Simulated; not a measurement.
# RbCaBr3: a trial structure relaxed

Where does RbCaBr3 go from the start given, tetragonal perovskite type (P4mm, No. 99)?

Program: an electronic-structure code. Level of theory: DFT PBE, scalar-relativistic, plane waves, PAW. These are calculated values, not measurements.

### Step 1. Starting point

It takes space group P4mm (No. 99, tetragonal). Conventional cell: a = 5.389 Å, b = 5.389 Å, c = 5.456 Å, α = 90.00°, β = 90.00°, γ = 90.00°. Rb (site symmetry 4mm) has 5 Br at 2.51 to 2.70 Å as nearest neighbours. Ca (site symmetry 4mm) is surrounded by 12 Br at 3.78 to 3.89 Å. Br (site symmetry 4mm) is surrounded by 1 Rb at 2.51 Å. Br (site symmetry 2mm) is surrounded by 2 Rb at 2.70 Å and 4 Ca at 3.78 to 3.89 Å.

As a file:

```
Rb Ca Br
1.0
     5.38884    0.00000    0.00000
     0.00000    5.38884    0.00000
     0.00000    0.00000    5.45636
Rb Ca Br
1 1 3
Direct
  0.50000 0.50000 0.51500
  0.00000 0.00000 0.00000
  0.50000 0.50000 0.97500
  0.00000 0.50000 0.48500
  0.50000 0.00000 0.48500
```

### Step 2. Quick check of gap, pressure and forces

input.yaml reads:

```yaml
crystal:
  lattice:
    - [5.3888353006, 0.0, 0.0]
    - [0.0, 5.3888353006, 0.0]
    - [0.0, 0.0, 5.456364565]
  atoms:
    - { symbol: Rb, position: [0.5, 0.5, 0.515] }
    - { symbol: Ca, position: [0.0, 0.0, 0.0] }
    - { symbol: Br, position: [0.5, 0.5, 0.975] }
    - { symbol: Br, position: [0.0, 0.5, 0.485] }
    - { symbol: Br, position: [0.5, 0.0, 0.485] }
basis:
  ecutwfc: 420
kpoints:
  mp_grid: { grid: [4, 4, 4] }
hamiltonian:
  xc: pbe
scf:
  occupations: { method: gaussian, width: 0.1 }
  lower_state_search: "off"
output:
  forces: true
  stress: true
  eigenvalues: true
```

Run with:

```console
dft run input.yaml --threads 1 --pin off --max-ram 2560MiB --backend cpu --events-out ev --progress --plain --runs-dir out
```

The log of the run, shortened:

```text
[...]
SCF converged after 7 iterations
Free energy (F): -13436.768261 eV
[...]
E sigma→0 (E₀):  -13436.768261 eV
Entropy (-TS):   -0.000000 eV (-0.000 meV/atom)
Fermi energy:    4.997359 eV
[...]
--- Forces (eV/Å), atoms counted from 1 ---
  atom   1  Rb    -0.00000000    -0.00000000    -3.11623231
  atom   2  Ca     0.00000000    -0.00000000     0.19675358
  atom   3  Br     0.00000000    -0.00000000     3.78005101
  atom   4  Br    -0.00000000    -0.00000000    -0.43028464
  atom   5  Br    -0.00000000     0.00000000    -0.43028464
[...]
--- Stress (GPa, compression-positive) ---
       11.564717       0.000000       0.000000
        0.000000      11.564717       0.000000
        0.000000       0.000000      12.933242
  P = ⅓ Tr σ = 12.0209 GPa (120.209 kbar)
--- Band table (eV; the first three rows and the last of 18) ---
  k-point 0: bands = ["-39.0670", "-19.9574", "-19.9574", "-19.9557", "-19.5798", "-9.5069", "-9.3579", "-9.2334", "-4.7462", "-4.7462", "-4.6646", "2.2487", "2.2669", "2.2669", "2.6901", "2.6901", "2.7252", "4.6265", "4.6265", "4.6461", "5.3246", "6.1781", "6.2106", "6.4436", "6.4566"]
[...]
```

Wall time 7.5 s (1 thread of Arm Neoverse V1, shared host); peak memory 0.35 GiB.

The probe gives pressure 12.0 GPa, largest force 3.78 eV/Å, gap on this mesh 0.68 eV. Stress or forces are large, so a loose relaxation on a coarse mesh comes first.

[end of part 1 of 3]
